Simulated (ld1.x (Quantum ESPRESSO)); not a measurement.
**Pseudopotential generation for francium: TM, PBEsol**

Task: generate the file, and judge it by its errors in other configurations, its logarithmic derivatives, its ghosts and its cutoff.

The numbers are computed with ld1.x (Quantum ESPRESSO) 7.5 (PBEsol, scalar-relativistic, spin-unpolarised reference atom).

## Step 1: Starting point

The settings as typed:

- element: francium (Fr, Z = 87)
- type: norm-conserving Troullier–Martins (Kleinman–Bylander form)
- frozen core: [Rn]
- valence charge: 1
- reference configuration: 7s1 7p0
- partial waves: 7s (bound): rc 3.35 bohr; 6d channel at 0.3 Ry: rc 3.25 bohr; 7p (bound, empty): rc 3.95 bohr
- local potential: the p channel
- core correction: Bessel-smoothed model core, default radius (core density twice the valence density)

An earlier all-electron run gives the scale for the radii.

All-electron outer shells of the reference configuration (PBEsol, scalar-relativistic, ld1.x):

```json
{"shell": "6p", "level (eV)": "-12.24", "outermost node (bohr)": "1.01", "outermost maximum (bohr)": "1.93"}
{"shell": "7s", "level (eV)": "-2.17", "outermost node (bohr)": "2.12", "outermost maximum (bohr)": "4.58"}
{"shell": "7p", "level (eV)": "-0.58", "outermost node (bohr)": "2.81", "outermost maximum (bohr)": "6.92"}
{"shell": "6d", "level (eV)": "-0.21", "outermost node (bohr)": "1.29", "outermost maximum (bohr)": "4.75"}
```

## Step 2: Generating the potential

The input, Fr.in:

```
 &input
   title='Fr', zed=87., rel=1, dft='PBESOL', iswitch=3,
   config='[Rn] 6d-2 7s1 7p0',
   nld=3, rlderiv=4.30, eminld=-2.0, emaxld=5.0, deld=0.02
 /
 &inputp
   pseudotype=2, tm=.true., lloc=1,
   nlcc=.true., new_core_ps=.true.,
   file_pseudopw='Fr.UPF', file_wfcaegen='ae.wfc', file_wfcncgen='nc.wfc', file_beta='beta', file_chi='chi'
 /
3
7S  1  0   1.00   0.00  3.35  3.35  0.0
6D  3  2  -2.00   0.30  3.25  3.25  0.0
7P  2  1   0.00   0.00  3.95  3.95  0.0
 &test
   configts(1)='7s1 7p0'
 /
```

Started as:

```bash
$ ld1.x < Fr.in > Fr.out
```

The output, Fr.out (without the banner and most projector matrices):

```text
     Program LD1 v.7.5
     --------------------------- All-electron run ----------------------------

     Fr
     scalar relativistic calculation

     atomic number is 87.00
     dft =PBESOL   lsd =0 sic =0 latt =0  beta=0.20 tr2=1.0E-14
     Exchange-correlation= PBESOL
                           (   1   4  10   8   0   0   0)
     mesh =1287 r(mesh) = 100.39294 a.u. xmin = -7.00 dx = 0.01250
     1 Ry =  13.60569312 eV, c = 137.03599908

     n l     nl                  e(Ry)          e(Ha)          e(eV)
     1 0     1S 1( 2.00)     -7451.7840     -3725.8920   -101386.6864
     2 0     2S 1( 2.00)     -1363.2261      -681.6130    -18547.6355
     2 1     2P 1( 6.00)     -1151.9427      -575.9714    -15672.9794
     3 0     3S 1( 2.00)      -336.2541      -168.1271     -4574.9704
     3 1     3P 1( 6.00)      -276.7403      -138.3701     -3765.2434
     4 0     4S 1( 2.00)       -81.3250       -40.6625     -1106.4828
     4 1     4P 1( 6.00)       -61.8541       -30.9270      -841.5672
     3 2     3D 1(10.00)      -220.7586      -110.3793     -3003.5732
     5 0     5S 1( 2.00)       -16.3012        -8.1506      -221.7893
     5 1     5P 1( 6.00)       -10.5473        -5.2736      -143.5033
     4 2     4D 1(10.00)       -40.8050       -20.4025      -555.1806
     6 0     6S 1( 2.00)        -2.0971        -1.0486       -28.5326
     5 2     5D 1(10.00)        -4.2346        -2.1173       -57.6147
     4 3     4F 1(14.00)       -17.9501        -8.9751      -244.2237
     6 1     6P 1( 6.00)        -0.8999        -0.4500       -12.2441
     7 0     7S 1( 1.00)        -0.1595        -0.0797        -2.1695
     7 1     7P 1( 0.00)        -0.0427        -0.0213        -0.5806

     final scf error:  6.4E-15 reached in  26 iterations

     Etot =  -48504.842411 Ry,  -24252.421205 Ha, -659942.000817 eV

     Ekin =   55887.821565 Ry,   27943.910782 Ha,  760392.549519 eV
     Encl = -121898.594603 Ry,  -60949.297302 Ha,-1658514.870294 eV
     Eh   =   18349.376926 Ry,    9174.688463 Ha,  249655.991458 eV
     Exc  =    -843.446298 Ry,    -421.723149 Ha,  -11475.671500 eV

     normalization and overlap integrals

     s(1S/1S) =  1.000000  <r> =   0.0148  <r2> =    0.0003  r(max) =   0.0090
     s(2S/2S) =  1.000000  <r> =   0.0622  <r2> =    0.0046  r(max) =   0.0528
     s(2P/2P) =  1.000000  <r> =   0.0572  <r2> =    0.0040  r(max) =   0.0443
     s(3S/3S) =  1.000000  <r> =   0.1605  <r2> =    0.0295  r(max) =   0.1491
     s(3P/3P) =  1.000000  <r> =   0.1635  <r2> =    0.0310  r(max) =   0.1491
     s(4S/4S) =  1.000000  <r> =   0.3502  <r2> =    0.1383  r(max) =   0.3317
     s(4P/4P) =  1.000000  <r> =   0.3752  <r2> =    0.1598  r(max) =   0.3531
     s(3D/3D) =  1.000000  <r> =   0.1484  <r2> =    0.0258  r(max) =   0.1220
     s(5S/5S) =  1.000000  <r> =   0.7495  <r2> =    0.6281  r(max) =   0.7023
     s(5P/5P) =  1.000000  <r> =   0.8475  <r2> =    0.8071  r(max) =   0.7859
     s(4D/4D) =  1.000000  <r> =   0.3915  <r2> =    0.1765  r(max) =   0.3576
     s(6S/6S) =  1.000000  <r> =   1.7607  <r2> =    3.4774  r(max) =   1.5826
     s(5D/5D) =  1.000000  <r> =   1.0345  <r2> =    1.2223  r(max) =   0.9018
     s(4F/4F) =  1.000000  <r> =   0.3972  <r2> =    0.1864  r(max) =   0.3156
     s(6P/6P) =  1.000000  <r> =   2.2575  <r2> =    5.7904  r(max) =   1.9330
     s(7S/7S) =  1.000000  <r> =   5.4863  <r2> =   34.3254  r(max) =   4.5795
     s(7P/7P) =  1.000000  <r> =   8.4940  <r2> =   83.0219  r(max) =   6.9178

     ------------------------ End of All-electron run ------------------------

     --------------------- Generating NC pseudopotential ---------------------

      Generating local pot.: lloc=1, matching radius rcloc =   3.9500

      Computing core charge for nlcc:

       r > 3.89 : true rho core
      Core charge pseudized with two Bessel functions
      Integrated core pseudo-charge :   5.73

      Wfc   7S  rcut= 3.350  Using Troullier-Martins method

      Wfc   6D  rcut= 3.268  Using Troullier-Martins method

     ------------------- End of pseudopotential generation -------------------

     [... the all-electron block is printed once more ...]


     Computing logarithmic derivative in   4.27533
     Computing logarithmic derivative in   4.27533
     Computing the partial wave expansion
     R is outside the sphere for l=    0 j= 0.00
       no projector for channel:   1
     R is outside the sphere for l=    2 j= 0.00

     ---------------------- Testing the pseudopotential ----------------------

     Fr
     scalar relativistic calculation

     atomic number is 87.00   valence charge is  1.00
     dft =PBESOL   lsd =0 sic =0 latt =0  beta=0.20 tr2=1.0E-14
     mesh =1287 r(mesh) = 100.39294 xmin = -7.00 dx = 0.01250

     n l     nl             e AE (Ry)        e PS (Ry)    De AE-PS (Ry)
     1 0     7S   1( 1.00)       -0.15946       -0.15946       -0.00000
     2 1     7P   1( 0.00)       -0.04267       -0.04284        0.00016

     eps = 1.1E-15  iter =  3

     Etot =  -48504.842411 Ry,  -24252.421205 Ha, -659942.000817 eV
     Etotps =    -3.707101 Ry,      -1.853550 Ha,     -50.437675 eV

     Ekin =       0.097448 Ry,       0.048724 Ha,       1.325848 eV
     Encl =      -0.149117 Ry,      -0.074558 Ha,      -2.028836 eV
     Ehrt =       0.164387 Ry,       0.082194 Ha,       2.236604 eV
     Ecxc =      -3.651051 Ry,      -1.825526 Ha,     -49.675085 eV
     (Ecc =      -3.412325 Ry,      -1.706163 Ha,     -46.427051 eV)
     Epseu=      -0.168768 Ry,      -0.084384 Ha,      -2.296207 eV

     ---------------------- End of pseudopotential test ----------------------
```

Wall time 0.8 s (1 thread of Neoverse-V2, shared host). This counts the later configuration tests of the new file too.

Partial waves on a coarse radial grid (AE all-electron, PS pseudo):

```csv
r (bohr),7p AE,7p PS,7s AE,7s PS
0.198,-0.0129,0.0089,-0.0325,0.0280
0.395,-0.0181,0.0327,0.0029,0.0541
0.593,0.0736,0.0646,0.1331,0.0767
0.790,0.0664,0.0951,0.0509,0.0945
0.988,0.0016,0.1163,-0.0902,0.1072
1.185,-0.0667,0.1239,-0.1860,0.1152
1.383,-0.1157,0.1190,-0.2161,0.1202
1.580,-0.1404,0.1063,-0.1929,0.1242
1.778,-0.1442,0.0908,-0.1350,0.1297
1.975,-0.1321,0.0769,-0.0593,0.1392
2.173,-0.1087,0.0664,0.0229,0.1550
2.370,-0.0784,0.0603,0.1032,0.1791
2.568,-0.0438,0.0589,0.1779,0.2130
2.765,-0.0075,0.0622,0.2437,0.2554
2.963,0.0292,0.0711,0.3005,0.3025
3.160,0.0650,0.0860,0.3475,0.3476
3.358,0.0996,0.1073,0.3859,0.3859
3.555,0.1321,0.1338,0.4159,0.4159
3.753,0.1627,0.1628,0.4389,0.4389
3.950,0.1910,0.1910,0.4555,0.4555
4.148,0.2173,0.2173,0.4668,0.4668
4.345,0.2413,0.2413,0.4734,0.4734
4.542,0.2632,0.2632,0.4761,0.4761
4.740,0.2831,0.2831,0.4754,0.4754
4.938,0.3011,0.3011,0.4719,0.4719
5.135,0.3170,0.3170,0.4659,0.4659
```

## Step 3: Transferability test

The input, Fr.test.in:

```
 &input
   title='Fr', zed=87., rel=1, dft='PBESOL', iswitch=2,
   config='[Rn] 6d-2 7s1 7p0'
 /
 &test
   file_pseudo='Fr.UPF', nconf=3,
   configts(1)='7s1 7p0',
   configts(2)='7s0.5 7p0',
   configts(3)='7s0 7p1'
 /
```

Started as:

```bash
$ ld1.x < Fr.test.in > Fr.test.out
```

Fr.test.out, the pseudopotential blocks:

```text
     ---------------------- Testing the pseudopotential ----------------------

     Fr
     scalar relativistic calculation

     atomic number is 87.00   valence charge is  1.00
     dft =PBESOL   lsd =0 sic =0 latt =0  beta=0.20 tr2=1.0E-14
     mesh =1287 r(mesh) = 100.39294 xmin = -7.00 dx = 0.01250

     n l     nl             e AE (Ry)        e PS (Ry)    De AE-PS (Ry)
     1 0     7S   1( 1.00)       -0.15946       -0.15946       -0.00000
     2 1     7P   1( 0.00)       -0.04267       -0.04284        0.00016

     eps = 1.2E-15  iter =  3

     Etot =  -48504.842411 Ry,  -24252.421205 Ha, -659942.000822 eV
     Etotps =    -3.707101 Ry,      -1.853550 Ha,     -50.437675 eV

     Ekin =       0.097448 Ry,       0.048724 Ha,       1.325848 eV
     Encl =      -0.149117 Ry,      -0.074558 Ha,      -2.028836 eV
     Ehrt =       0.164387 Ry,       0.082194 Ha,       2.236604 eV
     Ecxc =      -3.651051 Ry,      -1.825526 Ha,     -49.675085 eV
     (Ecc =      -3.412325 Ry,      -1.706163 Ha,     -46.427051 eV)
     Epseu=      -0.168768 Ry,      -0.084384 Ha,      -2.296207 eV

     ---------------------- End of pseudopotential test ----------------------

     ---------------------- Testing the pseudopotential ----------------------

     Fr
     [...]
     n l     nl             e AE (Ry)        e PS (Ry)    De AE-PS (Ry)
     1 0     7S   1( 0.50)       -0.28960       -0.29197        0.00237
     2 1     7P   1( 0.00)       -0.14168       -0.14748        0.00580  !

     eps = 1.3E-15  iter =  5

     Etot =  -48504.730647 Ry,  -24252.365323 Ha, -659940.480193 eV
     Etotps =    -3.594867 Ry,      -1.797433 Ha,     -48.910653 eV
     dEtot_ae =       0.111764 Ry
     dEtot_ps =       0.112234 Ry,   Delta E=      -0.000470 Ry

     [...]
     ---------------------- End of pseudopotential test ----------------------

     ---------------------- Testing the pseudopotential ----------------------

     Fr
     [...]
     n l     nl             e AE (Ry)        e PS (Ry)    De AE-PS (Ry)
     1 0     7S   1( 0.00)       -0.21189       -0.21002       -0.00187
     2 1     7P   1( 1.00)       -0.09239       -0.09111       -0.00128

     eps = 6.6E-15  iter = 14

     Etot =  -48504.725356 Ry,  -24252.362678 Ha, -659940.408214 eV
     Etotps =    -3.589732 Ry,      -1.794866 Ha,     -48.840794 eV
     dEtot_ae =       0.117055 Ry
     dEtot_ps =       0.117369 Ry,   Delta E=      -0.000314 Ry

     [...]
     ---------------------- End of pseudopotential test ----------------------
```

Excitation and ionisation energies from 7s1 7p0, with the error of the potential.

```tsv
valence configuration	charge	ΔE all-electron (eV)	error AE − PS (meV)
7s0.5 7p0	+0.5	1.521	-6.4
7s0 7p1	0	1.593	-4.3
```

## Step 4: Scattering by logarithmic derivatives

Taken from the files of the generation run. The phase is arctan(r·u′/u) with u = r·R, unwrapped, with energies in Ry. A pole is an energy at which the radial function vanishes at the test radius. The pseudo phase is shifted by a multiple of π to meet the all-electron one at the reference energy. Levels narrower than the energy grid can be missing from the poles. The last column is the largest difference on the grid between −1 and +1 Ry.

```tsv
channel	radius (bohr)	reference (Ry)	poles AE	poles PS	window around the reference with phases within 0.05 rad (Ry)	largest difference near zero (rad)
s	4.28	-0.16	0.91, 4.64	0.97, 3.29	below 2.2	0.012
p	4.28	-0.04	-0.83, 1.80	0.11, 2.93	-0.4 to 0.0	2.886
d	4.28	0.30	0.53, 3.30	0.55, 3.66	0.1 to 1.0	0.114
```

Phases (rad) along the scan:

```csv
E (Ry),p AE,p PS,d AE,d PS
-2.00,1.387,-1.738,1.403,1.407
-1.52,1.344,-1.760,1.377,1.383
-1.04,1.064,-1.792,1.332,1.342
-0.56,-1.774,-1.846,1.228,1.250
-0.08,-1.964,-1.966,0.517,0.631
0.40,-2.829,-5.289,-1.485,-1.482
0.88,-4.379,-6.309,-1.713,-1.677
1.36,-4.624,-7.402,-1.997,-1.805
1.84,-4.719,-7.665,-3.852,-2.079
2.32,-4.790,-7.771,-4.515,-3.619
2.80,-4.881,-7.838,-4.645,-4.454
3.28,-5.138,-7.903,-4.710,-4.629
3.76,-7.046,-8.042,-4.761,-4.734
4.24,-7.642,-10.424,-4.823,-4.911
4.72,-7.757,-10.891,-4.947,-7.079
```

## Step 5: Plane-wave convergence, by spherical Bessel functions

This step uses the generator's waves and projectors in a separate script. Basis: spherical Bessel functions vanishing at 20 bohr, q² up to the cutoff; potential fixed at the reference.

All-electron valence levels (Ry): 7s -0.1595, 7p -0.0427. The lowest levels of each channel (Ry) by cutoff; the last column sums, over occupied levels, occupation times the distance from the level at 400 Ry. A positive value at high cutoff is not a bound level.

```csv
cutoff (Ry),s #1,s #2,d #1,p #1,f #1,Σ f·Δε (mRy)
6,-3.6101,-0.1578,-0.0091,-0.0399,0.0808,1.6
8,-3.7566,-0.1587,-0.0095,-0.0402,0.0808,0.8
10,-3.8420,-0.1589,-0.0097,-0.0403,0.0808,0.5
12,-3.9075,-0.1592,-0.0100,-0.0406,0.0808,0.2
400,-3.9411,-0.1595,-0.0100,-0.0418,0.0808,0.0
```

The sum stays within 10 mRy from 6 Ry or less and within 1 mRy from 8 Ry. The sum leaves out empty levels, which can need more. Ghost test: ghost state, bound below the all-electron valence or empty levels of the same l: s at -53.6 eV.

## Step 6: Results

| quantity | value |
| --- | --- |
| cutoffs for 10 and 1 mRy, occupied levels | 6 Ry or less and 8 Ry |
| bound ghosts | s at -53.62 eV |
| largest test error (AE − PS) | -6.4 meV, for 7s0.5 7p0 |
| largest phase difference near zero energy, channels read | 2.886 rad |

What this shows: A bound ghost (s) makes it unfit for use: electrons can fall into a state that the atom doesn't have. The worst unpolarised test, 7s0.5 7p0, is off by 6.4 meV on 1.5 eV; by total energies transferability rates as good. Atomic tests can pass in spite of a ghost, since they solve only for the levels asked. By its cutoff, 6 Ry or less for the looser tolerance, it is soft on the atom at that tolerance. Of the channels read, p scatters worst near zero energy, by up to 2.89 rad. A step near π is an extra or missing state, not a misfit of shape. The pseudo curves have a pole with no partner nearby in the atom's: p at 0.11 Ry. At positive energy that is a spurious or a displaced resonance. These are tests on the free atom; a crystal test is still owed.
